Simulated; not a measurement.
**Cs4Ge: what a guessed cell relaxes into**

Aim: relax a trial structure of Cs4Ge and see where it ends.

Computed with an electronic-structure code (DFT PBE, scalar-relativistic, plane waves, PAW, unless a step's input says otherwise).

1 further run of the same task is left out (it didn't finish).

### Step 1. Starting point

It takes space group P6/mmm (No. 191, hexagonal). Conventional cell: a = 5.926 Å, b = 5.926 Å, c = 17.000 Å, α = 90.00°, β = 90.00°, γ = 120.00°. Cs (site symmetry 3m) has 1 Cs at 2.19 Å as nearest neighbours. Ge (site symmetry 6/mmm) has 12 Cs at 3.59 Å as nearest neighbours.

As a file:

```cif
data_structure
_symmetry_space_group_name_H-M 'P 1'
_symmetry_Int_Tables_number 1
_cell_length_a 5.9258
_cell_length_b 5.9258
_cell_length_c 17.0000
_cell_angle_alpha 90.000
_cell_angle_beta 90.000
_cell_angle_gamma 120.000
_cell_volume 516.97
loop_
_atom_site_label
_atom_site_type_symbol
_atom_site_fract_x
_atom_site_fract_y
_atom_site_fract_z
_atom_site_occupancy
Cs1 Cs 0.33333 0.66667 0.56446 1
Cs2 Cs 0.33333 0.66667 0.43554 1
Cs3 Cs 0.66667 0.33333 0.43554 1
Cs4 Cs 0.66667 0.33333 0.56446 1
Ge1 Ge 0.00000 0.00000 0.50000 1
```

Recipe of the guess: random sheet by layer group and Wyckoff sites. The dimensions are guesses.

Only a and b are periodic; c spans vacuum, so the box's volume, pressure and space group aren't properties of the sheet.

### Step 2. The guess as it stands, on a coarse mesh

File input.yaml:

```yaml
crystal:
  lattice:
    - [5.925771, 0.0, 0.0]
    - [-2.962886, 5.131868, 0.0]
    - [0.0, 0.0, 17.0]
  atoms:
    - { symbol: Cs, position: [0.33333333, 0.66666667, 0.56445865] }
    - { symbol: Cs, position: [0.33333333, 0.66666667, 0.43554135] }
    - { symbol: Cs, position: [0.66666667, 0.33333333, 0.43554135] }
    - { symbol: Cs, position: [0.66666667, 0.33333333, 0.56445865] }
    - { symbol: Ge, position: [0.0, 0.0, 0.5] }
  periodic: [true, true, false]
basis:
  ecutwfc: 420
kpoints:
  mp_grid: { grid: [3, 3, 1] }
hamiltonian:
  xc: pbe
scf:
  occupations: { method: gaussian, width: 0.1 }
  lower_state_search: "off"
output:
  forces: true
  stress: true
  eigenvalues: true
```

Run with:

```
> dft run input.yaml --threads 1 --pin off --max-ram 2048MiB --backend cpu --events-out ev --progress --plain --runs-dir out
```

Standard output, cut to the lines that bear on the results:

```text
Warning: crystal.periodic: the lattice vector that does not repeat stood 0.000° off the slab's normal, 17.000 Å along it as the deck builds it. The run solves the slab on a vector along the normal, 28.183 Å long, with every atom where it was (on the deck's vector they left 14.81 Å outside [...]
Warning: RAYON_NUM_THREADS=1 ignored (pool sized by the plan → 1); use --threads N
[...]
Pseudopotentials: kind: paw
Pseudopotential: Cs, paw, valence charge 9, recommended cutoff 420 eV (normal), Cs.paw
Pseudopotential: Ge, paw, valence charge 14, recommended cutoff 420 eV (normal), Ge.paw
Functional definition: PBE
[...]
Crystal: 5 atoms, lattice volume = 857.058 Å³
Basis set: ecut = 420 eV, 16715 PW (Γ), exchange–correlation on 80×80×384 points (8 copies of the dense FFT grid, shifted against one another)
[...]
SCF iter  12: F=-26958.105423 eV  HF=-26958.105423 eV  |F-HF|=2.30e-8  |Δ(HF+E_count)|=   9.59e-8  Δρ=1.08e-6  dr2=1.89e-8  ethr=2.00e-10  ⟨swp⟩=12.7  Hψ=600  notcnv=0
[...]
SCF converged after 12 iterations
Free energy (F): -26958.105423 eV
[...]
E sigma→0 (E₀):  -26958.085194 eV
Entropy (-TS):   -0.040459 eV (-8.092 meV/atom)
Fermi energy:    -2.048359 eV
[...]
--- Forces (eV/Å), atoms counted from 1 ---
  atom   1  Cs    -0.00000000    -0.00000000    26.37893031
  atom   2  Cs    -0.00000000    -0.00000000   -26.37893031
  atom   3  Cs     0.00000000     0.00000000   -26.37893031
  atom   4  Cs     0.00000000     0.00000000    26.37893031
  atom   5  Ge     0.00000000    -0.00000000     0.00000000
[...]
--- 2D stress c σ (N/m, compression-positive) ---
        2.745534      -0.000000       0.000000
       -0.000000       2.745534       0.000000
        0.000000       0.000000       0.000000
  P = ½ c Tr σ = 2.7455 N/m
--- Band table (eV) ---
[...]
  ° read free of the cell's end (the report's vacuum.weakly_bound_levels)
```

It took 12 s on 1 thread of Arm Neoverse V1, shared host; peak memory 0.81 GiB.

The probe gives largest force 26.38 eV/Å, gap on this mesh none (metal). A guess like this is first relaxed loosely on the coarse mesh.

### Step 3. Coarse relaxation

input.yaml: that of step 2 with these lines changed.

```diff
@@ -25 +25,6 @@
   eigenvalues: true
+relax:
+  adjacent_minimum: "off"
+  f_tol: 0.04
+  max_steps: 70
+  cell: { stress_2d_tol: 0.16 }
```

Run with:

```
> dft run input.yaml --threads 1 --pin off --max-ram 2048MiB --backend cpu --events-out ev --progress --plain --runs-dir out
```

Standard output:

```text
Warning: crystal.periodic: the lattice vector that does not repeat stood 0.000° off the slab's normal, 17.000 Å along it as the deck builds it. The run solves the slab on a vector along the normal, 28.183 Å long, with every atom where it was (on the deck's vector they left 14.81 Å outside them, and the widest stretch free of ions among them is 1.10 Å). A fractional position that the run reports is one of the run's cell, which starts as this one, and not of the deck's: it goes into a deck with that cell's vectors. The slab on that cell runs as it stands in a deck that lists each atom with its symbol and moment, types crystal.periodic and leaves out crystal.checkpoint, crystal.saddle_side, crystal.structure_sha256, crystal.space_group, crystal.setting, crystal.reduce_to_primitive, crystal.supercell, crystal.defects and each atom's wyckoff. Where those keys changed the vectors of the plane, lay the indices of each lattice_plane and lattice_line anew on these rows. Along the normal they count this vector already. An outside_sphere can name other atoms there (type this run's as sites). In the order of the run's atom list the slab is: crystal.lattice: [[5.925771, 0.0, 0.0], [-2.962886, 5.131868, 0.0], [0.0, -0.0, 28.1831882]]; position: [0.33333333000000004, 0.66666667, 0.34047947243953053]; position: [0.33333333000000004, 0.66666667, 0.26271701049067264]; position: [0.66666667, 0.33333333000000004, 0.26271701049067264]; position: [0.66666667, 0.33333333000000004, 0.34047947243953053]; position: [0.0, 0.0, 0.3015982414651016];
Warning: RAYON_NUM_THREADS=1 ignored (pool sized by the plan → 1); use --threads N
crystal.periodic: the lattice vector that does not repeat stood 0.000° off the slab's normal, 17.000 Å along it as the deck builds it. The run solves the slab on a vector along the normal, 28.183 Å long, with every atom where it was (on the deck's vector they left 14.81 Å outside them, and the widest stretch free of ions among them is 1.10 Å). A fractional position that the run reports is one of the run's cell, which starts as this one, and not of the deck's: it goes into a deck with that cell's vectors. The slab on that cell runs as it stands in a deck that lists each atom with its symbol and moment, types crystal.periodic and leaves out crystal.checkpoint, crystal.saddle_side, crystal.structure_sha256, crystal.space_group, crystal.setting, crystal.reduce_to_primitive, crystal.supercell, crystal.defects and each atom's wyckoff. Where those keys changed the vectors of the plane, lay the indices of each lattice_plane and lattice_line anew on these rows. Along the normal they count this vector already. An outside_sphere can name other atoms there (type this run's as sites). In the order of the run's atom list the slab is: crystal.lattice: [[5.925771, 0.0, 0.0], [-2.962886, 5.131868, 0.0], [0.0, -0.0, 28.1831882]]; position: [0.33333333000000004, 0.66666667, 0.34047947243953053]; position: [0.33333333000000004, 0.66666667, 0.26271701049067264]; position: [0.66666667, 0.33333333000000004, 0.26271701049067264]; position: [0.66666667, 0.33333333000000004, 0.34047947243953053]; position: [0.0, 0.0, 0.3015982414651016];
Engine: dft, aarch64-unknown-linux-gnu
[... 4 set-up lines as earlier in the session ...]
  parameter kappa = 0.804
  parameter beta = 0.06672455060314922
  exchange = pbe_x(kappa = kappa, mu = beta*pi^2/3)
  correlation = pbe_c(beta = beta)
Crystal: 5 atoms, lattice volume = 857.058 Å³
Basis set: ecut = 420 eV, 16715 PW (Γ), exchange–correlation on 80×80×384 points (8 copies of the dense FFT grid, shifted against one another)
Bands: 30, of which v1, the nominal top of the filled ones, is band 25 counted from 1 (24 counted from 0)
Symmetry: 24 space group operations
Space group: P6/mmm (ITA 191), of the structure as read, at distance tolerance 9.5e-5 Å
k-points: 3 of 9
Non-local potential: Cs, projectors of the file, l = 0: 3, l = 1: 2, l = 2: 2, l = 3: 2
Non-local potential: Ge, projectors of the file, l = 0: 2, l = 1: 2, l = 2: 3, l = 3: 1
PAW form: soft (Blöchl's): semilocal exchange-correlation on the pseudo side does not see the compensation charge
PAW one-centre angular grid: Cs, 194 points (default); XC on 64 Gauss nodes
PAW one-centre angular grid: Ge, 590 points (default); XC on 64 Gauss nodes
Initial density: superposition of atomic densities (neutral atoms: chi_scale 0, normalization atom), corrected by the library's trained network
Initial wavefunctions: pseudopotential atomic-orbital guess
Functional: x = pbe(κ = 0.804, μ = 0.2195149727645171), c = pbe(β = 0.06672455060314922)
SCF iter   1: F=—  HF=-26960.980232 eV  |F-HF|=—  |Δ(HF+E_count)|=         —  Δρ=1.82e-2  dr2=1.00e1  ethr=1.77e-3  ⟨swp⟩=24.7  Hψ=933  notcnv=0
preconditioner: auto → Resta (q_TF=auto, 1.699 Å⁻¹)  ε∞=1.5  [insulator: Δε(μ)=1.014 eV  Ē_g=9.691 eV  σ=0.100 eV  W_gap=1.00  n_scr=80 (ndim 8)  ℏωp=7.2 eV  f_vac=0.692  D(μ)=0.00/eV (n_scr^D=0)  ε∞_Penn≈1.5  vacuum switching on, ρ_ref=6.8e-3 e/Å³]
SCF iter   2: F=—  HF=-26958.281565 eV  |F-HF|=—  |Δ(HF+E_count)|=    2.70e0  Δρ=9.74e-3  dr2=1.86e0  ethr=1.77e-3  ⟨swp⟩=4.0  Hψ=267  notcnv=0  defer=2
preconditioner: auto → LDOS  [insulator: Δε(μ)=0.166 eV  Ē_g=5.307 eV  σ=0.100 eV  W_gap=0.62  n_scr=80 (ndim 8)  ℏωp=5.0 eV  f_vac=0.712  D(μ)=8.56/eV (n_scr^D=42)  ε∞_Penn≈1.9  β→1.0]
SCF iter   3: F=—  HF=-26958.053769 eV  |F-HF|=—  |Δ(HF+E_count)|=   2.28e-1  Δρ=4.28e-3  dr2=3.15e-1  ethr=1.77e-3  ⟨swp⟩=4.0  Hψ=242  notcnv=0
SCF iter   4: F=—  HF=-26958.122783 eV  |F-HF|=—  |Δ(HF+E_count)|=   6.90e-2  Δρ=3.10e-3  dr2=1.95e-1  ethr=6.31e-4  ⟨swp⟩=3.7  Hψ=196  notcnv=0
SCF iter   5: F=—  HF=-26958.095179 eV  |F-HF|=—  |Δ(HF+E_count)|=   2.76e-2  Δρ=9.80e-4  dr2=1.47e-2  ethr=3.89e-4  ⟨swp⟩=3.0  Hψ=208  notcnv=0
SCF iter   6: F=—  HF=-26958.102530 eV  |F-HF|=—  |Δ(HF+E_count)|=   7.35e-3  Δρ=3.95e-4  dr2=2.20e-3  ethr=2.94e-5  ⟨swp⟩=3.3  Hψ=188  notcnv=0
SCF iter   7: F=—  HF=-26958.105302 eV  |F-HF|=—  |Δ(HF+E_count)|=   2.77e-3  Δρ=2.71e-4  dr2=1.49e-3  ethr=4.39e-6  ⟨swp⟩=3.3  Hψ=208  notcnv=0
SCF iter   8: F=—  HF=-26958.105311 eV  |F-HF|=—  |Δ(HF+E_count)|=   9.36e-6  Δρ=7.64e-5  dr2=1.29e-4  ethr=2.99e-6  ⟨swp⟩=3.3  Hψ=188  notcnv=0
SCF iter   9: F=—  HF=-26958.105350 eV  |F-HF|=—  |Δ(HF+E_count)|=   3.86e-5  Δρ=1.87e-5  dr2=1.02e-5  ethr=2.57e-7  ⟨swp⟩=2.7  Hψ=124  notcnv=0
SCF iter  10: F=—  HF=-26958.105423 eV  |F-HF|=—  |Δ(HF+E_count)|=   7.27e-5  Δρ=8.71e-6  dr2=2.16e-6  ethr=2.03e-8  ⟨swp⟩=2.7  Hψ=168  notcnv=0
SCF iter  11: F=—  HF=-26958.105423 eV  |F-HF|=—  |Δ(HF+E_count)|=   5.95e-7  Δρ=2.51e-6  dr2=1.66e-7  ethr=4.32e-9  ⟨swp⟩=3.7  Hψ=203  notcnv=0
SCF iter  12: F=-26958.105423 eV  HF=-26958.105423 eV  |F-HF|=2.37e-8  |Δ(HF+E_count)|=   9.87e-8  Δρ=1.10e-6  dr2=1.87e-8  ethr=2.00e-10  ⟨swp⟩=13.0  Hψ=609  notcnv=0
SCF 1 converged in 12 iterations: F = -26958.105423 eV  dr2 = 1.87e-8
relax step   1: F+E_penalty+E_count = -26958.10542335 eV  Δ(F+E_penalty+E_count) = +0.000e0 eV  max|allowed force component| = 2.638e1 eV/Å  Δτ_max = 0.0000 Å  P = +2.746 N/m  Ω = 857.058 Å³  fix = [c, alpha, beta]  reactions: c +0.000 N/m  (12 SCF iters, dr2 threshold 1.00e-7 eV, accepted)
Crystal: 5 atoms, lattice volume = 857.920 Å³
Basis set: ecut = 420 eV, 16727 PW (Γ), exchange–correlation on 80×80×384 points (8 copies of the dense FFT grid, shifted against one another)
Initial density: handed on by an earlier stage of this run
Initial wavefunctions: those handed on with the density
iter 1 solved again at ethr=6.73e-4 eV; its pass at ethr=3.10e-3 eV (dr2=3.36e-1 eV) is discarded
SCF iter   1: F=—  HF=-26970.521351 eV  |F-HF|=—  |Δ(HF+E_count)|=         —  Δρ=4.61e-3  dr2=3.35e-1  ethr=6.73e-4  ⟨swp⟩=2.0  Hψ=653  notcnv=0
preconditioner: auto → LDOS  [metal: Δε(μ)=0.076 eV  Ē_g=9.349 eV  σ=0.100 eV  W_gap=0.39  n_scr=80 (ndim 8)  ℏωp=7.2 eV  f_vac=0.736  D(μ)=6.20/eV (n_scr^D=10)  β→1.0]
SCF iter   2: F=—  HF=-26970.434652 eV  |F-HF|=—  |Δ(HF+E_count)|=   8.67e-2  Δρ=2.06e-3  dr2=4.56e-2  ethr=6.69e-4  ⟨swp⟩=3.7  Hψ=183  notcnv=0
SCF iter   3: F=—  HF=-26970.437380 eV  |F-HF|=—  |Δ(HF+E_count)|=   2.73e-3  Δρ=6.79e-4  dr2=1.76e-2  ethr=9.13e-5  ⟨swp⟩=3.3  Hψ=204  notcnv=0
SCF iter   4: F=—  HF=-26970.436499 eV  |F-HF|=—  |Δ(HF+E_count)|=   8.81e-4  Δρ=2.47e-4  dr2=1.52e-3  ethr=3.53e-5  ⟨swp⟩=3.0  Hψ=169  notcnv=0
SCF iter   5: F=—  HF=-26970.437437 eV  |F-HF|=—  |Δ(HF+E_count)|=   9.38e-4  Δρ=8.57e-5  dr2=3.48e-4  ethr=3.05e-6  ⟨swp⟩=2.7  Hψ=148  notcnv=0
SCF iter   6: F=—  HF=-26970.437549 eV  |F-HF|=—  |Δ(HF+E_count)|=   1.13e-4  Δρ=2.40e-5  dr2=1.66e-5  ethr=6.96e-7  ⟨swp⟩=2.0  Hψ=141  notcnv=0
SCF iter   7: F=—  HF=-26970.437555 eV  |F-HF|=—  |Δ(HF+E_count)|=   5.16e-6  Δρ=1.35e-5  dr2=4.32e-6  ethr=3.32e-8  ⟨swp⟩=3.0  Hψ=169  notcnv=0
SCF iter   8: F=—  HF=-26970.437554 eV  |F-HF|=—  |Δ(HF+E_count)|=   4.50e-7  Δρ=5.81e-6  dr2=5.12e-7  ethr=8.64e-9  ⟨swp⟩=3.0  Hψ=169  notcnv=0
SCF iter   9: F=-26970.437555 eV  HF=-26970.437555 eV  |F-HF|=1.23e-7  |Δ(HF+E_count)|=   3.56e-7  Δρ=1.78e-6  dr2=7.00e-8  ethr=1.00e-9  ⟨swp⟩=15.0  Hψ=508  notcnv=0
SCF 2 converged in 9 iterations: F = -26970.437555 eV  dr2 = 7.00e-8
relax step   2: F+E_penalty+E_count = -26970.43755469 eV  Δ(F+E_penalty+E_count) = -1.233e1 eV  max|allowed force component| = 8.543e0 eV/Å  Δτ_max = 0.1950 Å  P = +2.696 N/m  Ω = 857.920 Å³  energy of the carried Pulay correction = -5.573e-6 eV  fix = [c, alpha, beta]  reactions: c +0.000 N/m  (9 SCF iters, dr2 threshold 5.00e-7 eV, accepted)
Crystal: 5 atoms, lattice volume = 844.101 Å³
Basis set: ecut = 420 eV, 16379 PW (Γ), exchange–correlation on 80×80×384 points (8 copies of the dense FFT grid, shifted against one another)
iter 1 solved again at ethr=1.16e-4 eV; its pass at ethr=3.10e-3 eV (dr2=5.81e-2 eV) is discarded
SCF iter   1: F=—  HF=-26972.652489 eV  |F-HF|=—  |Δ(HF+E_count)|=         —  Δρ=1.49e-3  dr2=5.17e-2  ethr=1.16e-4  ⟨swp⟩=2.3  Hψ=601  notcnv=0
preconditioner: auto → LDOS  [insulator: Δε(μ)=0.173 eV  Ē_g=9.330 eV  σ=0.100 eV  W_gap=0.64  n_scr=80 (ndim 8)  ℏωp=7.2 eV  f_vac=0.729  D(μ)=7.40/eV (n_scr^D=28)  ε∞_Penn≈1.6  β→1.0]
SCF iter   2: F=—  HF=-26972.640661 eV  |F-HF|=—  |Δ(HF+E_count)|=   1.18e-2  Δρ=7.42e-4  dr2=5.50e-3  ethr=1.03e-4  ⟨swp⟩=2.3  Hψ=154  notcnv=0
SCF iter   3: F=—  HF=-26972.642428 eV  |F-HF|=—  |Δ(HF+E_count)|=   1.77e-3  Δρ=2.02e-4  dr2=1.77e-3  ethr=1.10e-5  ⟨swp⟩=3.0  Hψ=184  notcnv=0
SCF iter   4: F=—  HF=-26972.642320 eV  |F-HF|=—  |Δ(HF+E_count)|=   1.08e-4  Δρ=1.01e-4  dr2=2.31e-4  ethr=3.54e-6  ⟨swp⟩=2.7  Hψ=154  notcnv=0
SCF iter   5: F=—  HF=-26972.642373 eV  |F-HF|=—  |Δ(HF+E_count)|=   5.28e-5  Δρ=2.57e-5  dr2=1.07e-5  ethr=4.63e-7  ⟨swp⟩=2.7  Hψ=153  notcnv=0
SCF iter   6: F=—  HF=-26972.642383 eV  |F-HF|=—  |Δ(HF+E_count)|=   9.78e-6  Δρ=1.11e-5  dr2=2.07e-6  ethr=2.14e-8  ⟨swp⟩=2.7  Hψ=155  notcnv=0
SCF iter   7: F=-26972.642385 eV  HF=-26972.642384 eV  |F-HF|=2.04e-7  |Δ(HF+E_count)|=   1.63e-6  Δρ=3.43e-6  dr2=2.40e-7  ethr=1.00e-9  ⟨swp⟩=12.7  Hψ=541  notcnv=0
SCF 3 converged in 7 iterations: F = -26972.642385 eV  dr2 = 2.40e-7
relax step   3: F+E_penalty+E_count = -26972.64238463 eV  Δ(F+E_penalty+E_count) = -2.205e0 eV  max|allowed force component| = 5.143e0 eV/Å  Δτ_max = 0.0855 Å  P = +3.105 N/m  Ω = 844.101 Å³  energy of the carried Pulay correction = +8.446e-5 eV  fix = [c, alpha, beta]  reactions: c +0.000 N/m  (7 SCF iters, dr2 threshold 5.00e-7 eV, accepted)
[... 13 lines left out ...]
relax step   4: F+E_penalty+E_count = -26974.54811597 eV  Δ(F+E_penalty+E_count) = -1.906e0 eV  max|allowed force component| = 2.447e0 eV/Å  Δτ_max = 0.1234 Å  P = +2.659 N/m  Ω = 862.200 Å³  energy of the carried Pulay correction = -3.316e-5 eV  fix = [c, alpha, beta]  reactions: c +0.000 N/m  (8 SCF iters, dr2 threshold 5.00e-7 eV, accepted)
Crystal: 5 atoms, lattice volume = 900.500 Å³
Basis set: ecut = 420 eV, 17597 PW (Γ), exchange–correlation on 80×80×384 points (8 copies of the dense FFT grid, shifted against one another)
iter 1 solved again at ethr=1.22e-3 eV; its pass at ethr=3.10e-3 eV (dr2=6.12e-1 eV) is discarded
SCF iter   1: F=—  HF=-26975.644468 eV  |F-HF|=—  |Δ(HF+E_count)|=         —  Δρ=2.32e-3  dr2=6.19e-1  ethr=1.22e-3  ⟨swp⟩=1.3  Hψ=602  notcnv=0
preconditioner: auto → LDOS  [insulator: Δε(μ)=0.135 eV  Ē_g=9.290 eV  σ=0.100 eV  W_gap=0.64  n_scr=80 (ndim 8)  ℏωp=7.0 eV  f_vac=0.707  D(μ)=6.27/eV (n_scr^D=10)  ε∞_Penn≈1.6  β→1.0]
SCF iter   2: F=—  HF=-26975.601976 eV  |F-HF|=—  |Δ(HF+E_count)|=   4.25e-2  Δρ=1.69e-3  dr2=2.47e-1  ethr=1.22e-3  ⟨swp⟩=3.3  Hψ=191  notcnv=0
SCF iter   3: F=—  HF=-26975.571343 eV  |F-HF|=—  |Δ(HF+E_count)|=   3.06e-2  Δρ=2.30e-4  dr2=1.35e-3  ethr=4.94e-4  ⟨swp⟩=2.3  Hψ=132  notcnv=0  defer=1
SCF iter   4: F=—  HF=-26975.570904 eV  |F-HF|=—  |Δ(HF+E_count)|=   4.39e-4  Δρ=1.12e-4  dr2=4.43e-4  ethr=2.69e-6  ⟨swp⟩=3.0  Hψ=194  notcnv=0  defer=1
SCF iter   5: F=—  HF=-26975.570965 eV  |F-HF|=—  |Δ(HF+E_count)|=   6.12e-5  Δρ=4.92e-5  dr2=4.05e-5  ethr=8.85e-7  ⟨swp⟩=2.0  Hψ=154  notcnv=0  defer=1
SCF iter   6: F=—  HF=-26975.570960 eV  |F-HF|=—  |Δ(HF+E_count)|=   4.69e-6  Δρ=2.01e-5  dr2=1.11e-5  ethr=8.10e-8  ⟨swp⟩=2.7  Hψ=165  notcnv=0  defer=1
SCF iter   7: F=—  HF=-26975.570961 eV  |F-HF|=—  |Δ(HF+E_count)|=   4.34e-7  Δρ=6.41e-6  dr2=2.52e-6  ethr=2.21e-8  ⟨swp⟩=2.3  Hψ=155  notcnv=0  defer=1
SCF iter   8: F=-26975.570962 eV  HF=-26975.570962 eV  |F-HF|=1.17e-7  |Δ(HF+E_count)|=   1.29e-6  Δρ=2.07e-6  dr2=2.43e-7  ethr=1.00e-9  ⟨swp⟩=11.7  Hψ=607  notcnv=0
SCF 5 converged in 8 iterations: F = -26975.570962 eV  dr2 = 2.43e-7
relax step   5: F+E_penalty+E_count = -26975.57096197 eV  Δ(F+E_penalty+E_count) = -1.023e0 eV  max|allowed force component| = 1.208e0 eV/Å  Δτ_max = 0.1188 Å  P = +1.765 N/m  Ω = 900.500 Å³  energy of the carried Pulay correction = -2.741e-4 eV  fix = [c, alpha, beta]  reactions: c +0.000 N/m  (8 SCF iters, dr2 threshold 5.00e-7 eV, accepted)
Step failed. What follows is not a result of the run: it is the report of the last solve that finished, which converged after 8 SCF iterations.
Free energy (F): -26975.570962 eV
Harris-Foulkes:  -26975.570962 eV  (|F-HF|=1.17e-7)
Internal energy: -26975.548778 eV  (E = F + TS)
E sigma→0 (E₀):  -26975.559870 eV
Entropy (-TS):   -0.022184 eV (-4.437 meV/atom)
Fermi energy:    -1.984730 eV
--- Per-component energies (eV) ---
  E_band       = -782.558527
  E_kinetic    = 687.069580
  E_local      = -41396.415130  (includes V_loc(G=0)·N_el)
  E_nonlocal   = 537.812953
  E_hartree    = 20177.814312
  E_xc         = -774.737381
  E_vxc        = -573.324187  (∫ρ·V_xc dr)
  E_paw        = -22285.541069  (= ΣΔE_a)
  E_vpaw       = -393.385615  (= ΣTr[D̂ρ^β])
  E_aug_tail   = 0.000659  (compensation charges beyond the density's cutoff)
  E_ewald      = 16078.447299
  E_smearing   = -0.022184  (= −TS)
  E_closure    = -0.000000  (closes the sum)
  Σ components = -26975.570962   (vs F -26975.570962, Δ=0.00e0)
--- Forces (eV/Å), atoms counted from 1 ---
  atom   1  Cs    -0.00000000    -0.00000000     1.20774117
  atom   2  Cs     0.00000000     0.00000000    -1.20774117
  atom   3  Cs     0.00000000    -0.00000000    -1.20774117
  atom   4  Cs    -0.00000000     0.00000000     1.20774117
  atom   5  Ge    -0.00000000     0.00000000     0.00000000
  max |Σ_I F_I| component: 4.63e-18 eV/Å
--- 2D stress c σ (N/m, compression-positive) ---
        1.762296      -0.000000       0.000000
       -0.000000       1.762296       0.000000
        0.000000       0.000000       0.000000
  P = ½ c Tr σ = 1.7623 N/m
--- Band table (eV) ---
  k-point 0: bands = ["-25.9213", "-25.5783", "-25.4132", "-25.0821", "-25.0599", "-25.0528", "-25.0528", "-25.0224", "-25.0224", "-13.7196", "-13.2956", "-13.2956", "-13.1000", "-12.9400", "-12.9400", "-11.7830", "-11.7779", "-11.7779", "-11.4565", "-11.4565", "-11.2788", "-8.4656", "-2.7152", "-2.1157", "-2.1157", "-1.9911", "-1.2331", "-1.0076", "-1.0076", "-0.2025"]
  k-point 1: bands = ["-25.8198", "-25.5277", "-25.4798", "-25.1934", "-25.0600", "-25.0528", "-25.0520", "-25.0223", "-25.0216", "-13.5911", "-13.4204", "-13.2382", "-13.1054", "-13.0471", "-12.7221", "-12.0231", "-11.7117", "-11.6537", "-11.5796", "-11.3897", "-11.2887", "-8.3060", "-2.5761", "-2.4118", "-2.1612", "-1.3864", "-0.9652", "-0.8948", "-0.7691", "0.0485"]
  k-point 2: bands = ["-25.6768", "-25.6768", "-25.3400", "-25.3400", "-25.0600", "-25.0520", "-25.0520", "-25.0219", "-25.0219", "-13.5848", "-13.4150", "-13.4150", "-13.1635", "-12.5498", "-12.5498", "-12.2083", "-12.2083", "-11.5359", "-11.5359", "-11.4041", "-11.1333", "-8.3464", "-2.2622", "-2.0716", "-2.0716", "-1.7833", "-0.6144", "-0.6144", "-0.2452", "-0.0823"]
  the weakly bound empty levels are not read free of the cell's end (walk_step)
End of that report.
Error: this geometry's ions and any external_charges that add to its thickness leave 10.45 Å inside the cut of a slab, less than keeps its energies, forces and levels apart from the length of the vector that does not repeat. The run stands on 28.2 Å: of a walk, start a new run from the last geometry that it wrote, on the cell written with it and without its state (checkpoint.read): that run sets the vector longer where half of it is under 11.4 Å longer than that thickness; else type it 31.2 Å high, and each fraction along it times the written length over the new; of a band, list its images (neb.initial_path)
```

It took 49 s on 1 thread of Arm Neoverse V1, shared host; peak memory 0.8 GiB.

The run ended with an error.

[end of part 1 of 3]
